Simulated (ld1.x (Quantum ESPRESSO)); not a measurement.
# Potassium: generating and testing a TM potential

Aim: build the potential from the settings below, then test how well it stands in for the atom: other configurations, scattering, ghost states and the plane-wave cutoff that it needs.

The numbers are computed with ld1.x (Quantum ESPRESSO) 7.5 (PBEsol, scalar-relativistic, spin-unpolarised reference atom).

### Step 1. The atom and the settings

Typed settings, in words:

* element: potassium (K, Z = 19)
* type: norm-conserving Troullier–Martins (Kleinman–Bylander form)
* frozen core: [Ar]
* valence charge: 1
* reference configuration: 3d0 4s0 4p1
* partial waves: 4s (bound, empty): rc 3.90 bohr; 4p (bound): rc 3.95 bohr; 3d (bound, empty): rc 4.20 bohr
* local potential: the d channel
* core correction: not asked for

An earlier all-electron run gives the scale for the radii.

All-electron outer shells of the reference configuration (PBEsol, scalar-relativistic, ld1.x):

```csv
shell,level (eV),outermost node (bohr),outermost maximum (bohr)
3s,-36.77,0.48,1.08
3p,-20.28,0.45,1.15
4s,-2.91,1.58,4.13
4p,-1.37,1.86,5.93
3d,-0.44,–,6.64
```

### Step 2. Generation

File K.in:

```
 &input
   title='K', zed=19., rel=1, dft='PBESOL', iswitch=3,
   config='[Ar] 3d0 4s0 4p1',
   nld=3, rlderiv=4.55, eminld=-2.0, emaxld=5.0, deld=0.02
 /
 &inputp
   pseudotype=2, tm=.true., lloc=2,
   nlcc=.false.,
   file_pseudopw='K.UPF', file_wfcaegen='ae.wfc', file_wfcncgen='nc.wfc', file_beta='beta', file_chi='chi'
 /
3
4S  1  0   0.00   0.00  3.90  3.90  0.0
4P  2  1   1.00   0.00  3.95  3.95  0.0
3D  3  2   0.00   0.00  4.20  4.20  0.0
 &test
   configts(1)='3d0 4s0 4p1'
 /
```

Run with:

```
$ ld1.x < K.in > K.out
```

What the program wrote to K.out (without the banner and most projector matrices):

```text
     Program LD1 v.7.5
     --------------------------- All-electron run ----------------------------

     K
     scalar relativistic calculation

     atomic number is 19.00
     dft =PBESOL   lsd =0 sic =0 latt =0  beta=0.20 tr2=1.0E-14
     Exchange-correlation= PBESOL
                           (   1   4  10   8   0   0   0)
     mesh =1165 r(mesh) = 100.03909 a.u. xmin = -7.00 dx = 0.01250
     1 Ry =  13.60569312 eV, c = 137.03599908

     n l     nl                  e(Ry)          e(Ha)          e(eV)
     1 0     1S 1( 2.00)      -258.6214      -129.3107     -3518.7234
     2 0     2S 1( 2.00)       -26.0460       -13.0230      -354.3736
     2 1     2P 1( 6.00)       -20.6834       -10.3417      -281.4115
     3 0     3S 1( 2.00)        -2.7024        -1.3512       -36.7687
     3 1     3P 1( 6.00)        -1.4902        -0.7451       -20.2756
     3 2     3D 1( 0.00)        -0.0323        -0.0162        -0.4396
     4 0     4S 1( 0.00)        -0.2140        -0.1070        -2.9111
     4 1     4P 1( 1.00)        -0.1004        -0.0502        -1.3663

     final scf error:  2.2E-15 reached in  26 iterations

     Etot =   -1202.458727 Ry,    -601.229363 Ha,  -16360.284429 eV

     Ekin =    1209.483724 Ry,     604.741862 Ha,   16455.864384 eV
     Encl =   -2861.443440 Ry,   -1430.721720 Ha,  -38931.921327 eV
     Eh   =     514.501939 Ry,     257.250970 Ha,    7000.155496 eV
     Exc  =     -65.000950 Ry,     -32.500475 Ha,    -884.382982 eV

     normalization and overlap integrals

     s(1S/1S) =  1.000000  <r> =   0.0811  <r2> =    0.0089  r(max) =   0.0533
     s(2S/2S) =  1.000000  <r> =   0.3881  <r2> =    0.1786  r(max) =   0.3184
     s(2P/2P) =  1.000000  <r> =   0.3508  <r2> =    0.1527  r(max) =   0.2640
     s(3S/3S) =  1.000000  <r> =   1.2685  <r2> =    1.8637  r(max) =   1.0839
     s(3P/3P) =  1.000000  <r> =   1.4297  <r2> =    2.4272  r(max) =   1.1538
     s(3D/3D) =  1.000000  <r> =   7.2824  <r2> =   68.6655  r(max) =   6.6397
     s(4S/4S) =  1.000000  <r> =   4.9703  <r2> =   28.6008  r(max) =   4.1291
     s(4P/4P) =  1.000000  <r> =   6.8615  <r2> =   53.9049  r(max) =   5.9332

     ------------------------ End of All-electron run ------------------------

     --------------------- Generating NC pseudopotential ---------------------

      Generating local pot.: lloc=2, matching radius rcloc =   4.2000

      Wfc   4S  rcut= 3.879  Using Troullier-Martins method

      Wfc   4P  rcut= 3.977  Using Troullier-Martins method

     ------------------- End of pseudopotential generation -------------------

     [... the all-electron block is printed once more ...]


     Computing logarithmic derivative in   4.53502
     Computing logarithmic derivative in   4.53502
     Computing the partial wave expansion
     R is outside the sphere for l=    0 j= 0.00
     R is outside the sphere for l=    1 j= 0.00
       no projector for channel:   2

     ---------------------- Testing the pseudopotential ----------------------

     K
     scalar relativistic calculation

     atomic number is 19.00   valence charge is  1.00
     dft =PBESOL   lsd =0 sic =0 latt =0  beta=0.20 tr2=1.0E-14
     mesh =1165 r(mesh) = 100.03909 xmin = -7.00 dx = 0.01250

     n l     nl             e AE (Ry)        e PS (Ry)    De AE-PS (Ry)
     3 2     3D   1( 0.00)       -0.03231       -0.03231        0.00000
     1 0     4S   1( 0.00)       -0.21396       -0.21396       -0.00000
     2 1     4P   1( 1.00)       -0.10042       -0.10042       -0.00000

     eps = 1.4E-16  iter =  4

     Etot =   -1202.458727 Ry,    -601.229363 Ha,  -16360.284429 eV
     Etotps =    -0.194000 Ry,      -0.097000 Ha,      -2.639501 eV

     Ekin =       0.120870 Ry,       0.060435 Ha,       1.644523 eV
     Encl =      -0.350849 Ry,      -0.175424 Ha,      -4.773538 eV
     Ehrt =       0.131504 Ry,       0.065752 Ha,       1.789204 eV
     Ecxc =      -0.126528 Ry,      -0.063264 Ha,      -1.721506 eV
     Epseu=       0.031003 Ry,       0.015501 Ha,       0.421816 eV

     ---------------------- End of pseudopotential test ----------------------
```

Wall time 3.3 s (1 thread, shared host). This counts the later configuration tests of the new file too.

All-electron and pseudo partial waves u(r) = r·R(r), from the program's wave files:

```csv
r (bohr),4p AE,4p PS
0.210,0.0730,0.0010
0.420,0.0101,0.0041
0.630,-0.0748,0.0093
0.840,-0.1235,0.0167
1.050,-0.1332,0.0265
1.260,-0.1151,0.0389
1.470,-0.0807,0.0540
1.680,-0.0382,0.0718
1.890,0.0071,0.0923
2.100,0.0522,0.1152
2.310,0.0953,0.1398
2.520,0.1354,0.1656
2.730,0.1723,0.1915
2.940,0.2058,0.2171
3.150,0.2360,0.2416
3.360,0.2630,0.2651
3.570,0.2871,0.2875
3.780,0.3088,0.3088
3.990,0.3289,0.3289
4.200,0.3469,0.3469
4.410,0.3625,0.3625
4.620,0.3757,0.3757
4.830,0.3865,0.3865
5.040,0.3951,0.3951
5.250,0.4016,0.4016
5.460,0.4062,0.4062
```

### Step 3. Transferability test

File K.test.in:

```
 &input
   title='K', zed=19., rel=1, dft='PBESOL', iswitch=2,
   config='[Ar] 3d0 4s0 4p1'
 /
 &test
   file_pseudo='K.UPF', nconf=5,
   configts(1)='3d0 4s0 4p1',
   configts(2)='3d0 4s1 4p0',
   configts(3)='3d0 4s0.5 4p0',
   configts(4)='3d1 4s0 4p0',
   configts(5)='3d0.5 4s0.5 4p0'
 /
```

Run with:

```
$ ld1.x < K.test.in > K.test.out
```

K.test.out, the pseudopotential blocks, each with the warnings that came before it:

```text
     ---------------------- Testing the pseudopotential ----------------------

     K
     scalar relativistic calculation

     atomic number is 19.00   valence charge is  1.00
     dft =PBESOL   lsd =0 sic =0 latt =0  beta=0.20 tr2=1.0E-14
     mesh =1165 r(mesh) = 100.03909 xmin = -7.00 dx = 0.01250

     n l     nl             e AE (Ry)        e PS (Ry)    De AE-PS (Ry)
     3 2     3D   1( 0.00)       -0.03231       -0.03231        0.00000
     1 0     4S   1( 0.00)       -0.21396       -0.21396       -0.00000
     2 1     4P   1( 1.00)       -0.10042       -0.10042       -0.00000

     eps = 8.7E-15  iter =  3

     Etot =   -1202.458727 Ry,    -601.229363 Ha,  -16360.284430 eV
     Etotps =    -0.194000 Ry,      -0.097000 Ha,      -2.639501 eV

     Ekin =       0.120870 Ry,       0.060435 Ha,       1.644523 eV
     Encl =      -0.350849 Ry,      -0.175424 Ha,      -4.773538 eV
     Ehrt =       0.131504 Ry,       0.065752 Ha,       1.789204 eV
     Ecxc =      -0.126528 Ry,      -0.063264 Ha,      -1.721506 eV
     Epseu=       0.031003 Ry,       0.015501 Ha,       0.421816 eV

     ---------------------- End of pseudopotential test ----------------------

     Warning: convergence not achieved
     ---------------------- Testing the pseudopotential ----------------------

     K
     [...]
     n l     nl             e AE (Ry)        e PS (Ry)    De AE-PS (Ry)
     3 2     3D   1( 0.00)        0.00000        0.00000        0.00000
     1 0     4S   1( 1.00)       -0.16913       -0.17612        0.00699  !
     2 1     4P   1( 0.00)       -0.05841       -0.05713       -0.00128

     eps = 2.0E-11  iter =201

     Etot =   -1202.570258 Ry,    -601.285129 Ha,  -16361.801890 eV
     Etotps =    -0.310806 Ry,      -0.155403 Ha,      -4.228729 eV
     dEtot_ae =      -0.111531 Ry
     dEtot_ps =      -0.116806 Ry,   Delta E=       0.005275 Ry

     [...]
     ---------------------- End of pseudopotential test ----------------------

     Warning: convergence not achieved
     ---------------------- Testing the pseudopotential ----------------------

     K
     [...]
     n l     nl             e AE (Ry)        e PS (Ry)    De AE-PS (Ry)
     3 2     3D   1( 0.00)       -0.10905       -0.13081        0.02177  !
     1 0     4S   1( 0.50)       -0.30858       -0.31868        0.01010  !
     2 1     4P   1( 0.00)       -0.17176       -0.17599        0.00423

     eps = 1.3E-12  iter =201

     Etot =   -1202.451145 Ry,    -601.225572 Ha,  -16360.181272 eV
     Etotps =    -0.187071 Ry,      -0.093535 Ha,      -2.545226 eV
     dEtot_ae =       0.007582 Ry
     dEtot_ps =       0.006929 Ry,   Delta E=       0.000653 Ry

     [...]
     ---------------------- End of pseudopotential test ----------------------

     ---------------------- Testing the pseudopotential ----------------------

     K
     [...]
     n l     nl             e AE (Ry)        e PS (Ry)    De AE-PS (Ry)
     3 2     3D   1( 1.00)       -0.04609       -0.03836       -0.00773  !
     1 0     4S   1( 0.00)       -0.22145       -0.18876       -0.03269  !
     2 1     4P   1( 0.00)       -0.10806       -0.08322       -0.02484  !

     eps = 9.7E-15  iter = 26

     Etot =   -1202.393224 Ry,    -601.196612 Ha,  -16359.393222 eV
     Etotps =    -0.141745 Ry,      -0.070873 Ha,      -1.928545 eV
     dEtot_ae =       0.065503 Ry
     dEtot_ps =       0.052254 Ry,   Delta E=       0.013248 Ry

     [...]
     ---------------------- End of pseudopotential test ----------------------

     Warning: convergence not achieved
     ---------------------- Testing the pseudopotential ----------------------

     K
     [...]
     n l     nl             e AE (Ry)        e PS (Ry)    De AE-PS (Ry)
     3 2     3D   1( 0.50)       -0.02838       -0.02383       -0.00455
     1 0     4S   1( 0.50)       -0.20688       -0.19619       -0.01069  !
     2 1     4P   1( 0.00)       -0.09211       -0.07759       -0.01452  !

     eps = 2.7E-11  iter =201

     Etot =   -1202.481451 Ry,    -601.240725 Ha,  -16360.593607 eV
     Etotps =    -0.222973 Ry,      -0.111486 Ha,      -3.033699 eV
     dEtot_ae =      -0.022724 Ry
     dEtot_ps =      -0.028973 Ry,   Delta E=       0.006249 Ry

     [...]
     ---------------------- End of pseudopotential test ----------------------
```

Excitation and ionisation energies from 3d0 4s0 4p1, with the error of the potential. A star marks tests that logged a warning. The frozen-core shift comes from a second all-electron run, not shown, with the core orbitals held at their reference shape; it is that run's ΔE less the relaxed one.

```tsv
valence configuration	charge	ΔE all-electron (eV)	error AE − PS (meV)	frozen-core shift (meV)
3d0 4s1 4p0 *	0	-1.517	+72	+6.2
3d0 4s0.5 4p0 *	+0.5	0.103	+8.9	+1.4
3d1 4s0 4p0	0	0.891	+180	+3.7
3d0.5 4s0.5 4p0 *	0	-0.309	+85	+3.4
```

### Step 4. Scattering by logarithmic derivatives

Taken from the files of the generation run. The phase is arctan(r·u′/u) with u = r·R, unwrapped, with energies in Ry. A pole is an energy at which the radial function vanishes at the test radius. The pseudo phase is shifted by a multiple of π to meet the all-electron one at the reference energy. Levels narrower than the energy grid can be missing from the poles. Where the grid stepped over a known ghost or core level, its pole and its step of π were put in at the level's energy. n/a: a narrow level or a reset projector energy made the automatic matching unsafe. The last column is the largest difference on the grid between −1 and +1 Ry.

```tsv
channel	radius (bohr)	reference (Ry)	poles AE	poles PS	window around the reference with phases within 0.05 rad (Ry)	largest difference near zero (rad)
s	4.54	-0.21	0.32, 2.91	-0.49, 0.34, 3.26	-0.5 to 0.9	3.143
p	4.54	-0.10	0.75, 3.41	0.64, 1.27, 3.96	n/a	n/a
d	4.54	-0.03	0.18, 1.60, 4.16	0.20, 2.28	below 0.1	1.550
```

Phases (rad) along the scan:

```csv
E (Ry),s AE,s PS,p AE,p PS
-2.00,1.400,4.541,1.404,-1.736
-1.52,1.367,4.509,1.332,-1.763
-1.04,1.304,4.447,-1.806,-1.810
-0.56,1.099,4.240,-1.917,-1.919
-0.08,-1.077,-1.074,-2.561,-2.561
0.40,-1.606,-1.595,-4.510,-4.534
0.88,-1.798,-1.753,-4.756,-4.927
1.36,-2.625,-2.083,-4.924,-7.897
1.84,-4.420,-4.035,-5.789,-8.108
2.32,-4.621,-4.531,-7.584,-9.633
2.80,-4.699,-4.648,-7.767,-10.775
3.28,-4.755,-4.715,-7.840,-10.914
3.76,-4.821,-4.788,-7.892,-10.975
4.24,-4.971,-5.106,-7.955,-11.021
4.72,-6.521,-7.677,-8.095,-11.073
```

### Step 5. Plane-wave convergence, by spherical Bessel functions

A separate test, outside the generator: the pseudo-atom's Hamiltonian at the reference potential is diagonalised in spherical Bessel functions j_l(qr) that vanish at 20 bohr, with q² up to the cutoff.

All-electron valence levels (Ry): 4s -0.2140, 4p -0.1004, 3d -0.0323. The lowest levels of each channel (Ry) by cutoff; the last column sums, over occupied levels, occupation times the distance from the level at 400 Ry. A positive value at high cutoff is not a bound level.

```csv
cutoff (Ry),s #1,s #2,p #1,d #1,f #1,Σ f·Δε (mRy)
6,-0.2152,-0.0930,-0.1003,-0.0213,0.0591,0.0
8,-0.4370,-0.2137,-0.1003,-0.0288,0.0591,0.0
10,-0.4839,-0.2139,-0.1003,-0.0308,0.0591,0.0
400,-0.4899,-0.2140,-0.1003,-0.0314,0.0591,0.0
```

The sum stays within 10 mRy from 6 Ry or less and within 1 mRy from 6 Ry or less. The sum leaves out empty levels, which can need more. Ghost test: ghost state, bound below the all-electron valence or empty levels of the same l: s at -6.7 eV.

### Step 6. Results

| quantity | value |
| --- | --- |
| cutoffs for 10 and 1 mRy, occupied levels | 6 Ry or less and 6 Ry or less |
| bound ghosts | s at -6.67 eV |
| largest test error (AE − PS) | +180 meV, for 3d1 4s0 4p0 |
| largest phase difference near zero energy, channels read | 3.143 rad |

In words: A bound ghost (s) makes it unfit for use: electrons can fall into a state that the atom doesn't have. By total energies transferability is poor: the largest error is 180 meV on 0.9 eV, for 3d1 4s0 4p0. Freezing the core alone would shift it much less, so the error comes from the pseudisation. By its cutoff, 6 Ry or less for the looser tolerance, it is soft on the atom at that tolerance. That counts occupied waves only; other projectors can need more. A step near π is an extra or missing state, not a misfit of shape. The pseudo curves have poles with no partner nearby in the atom's: s at -0.49 Ry, p at 1.27 Ry. At positive energy that is a spurious or a displaced resonance. All of this concerns the isolated atom, not yet a solid.
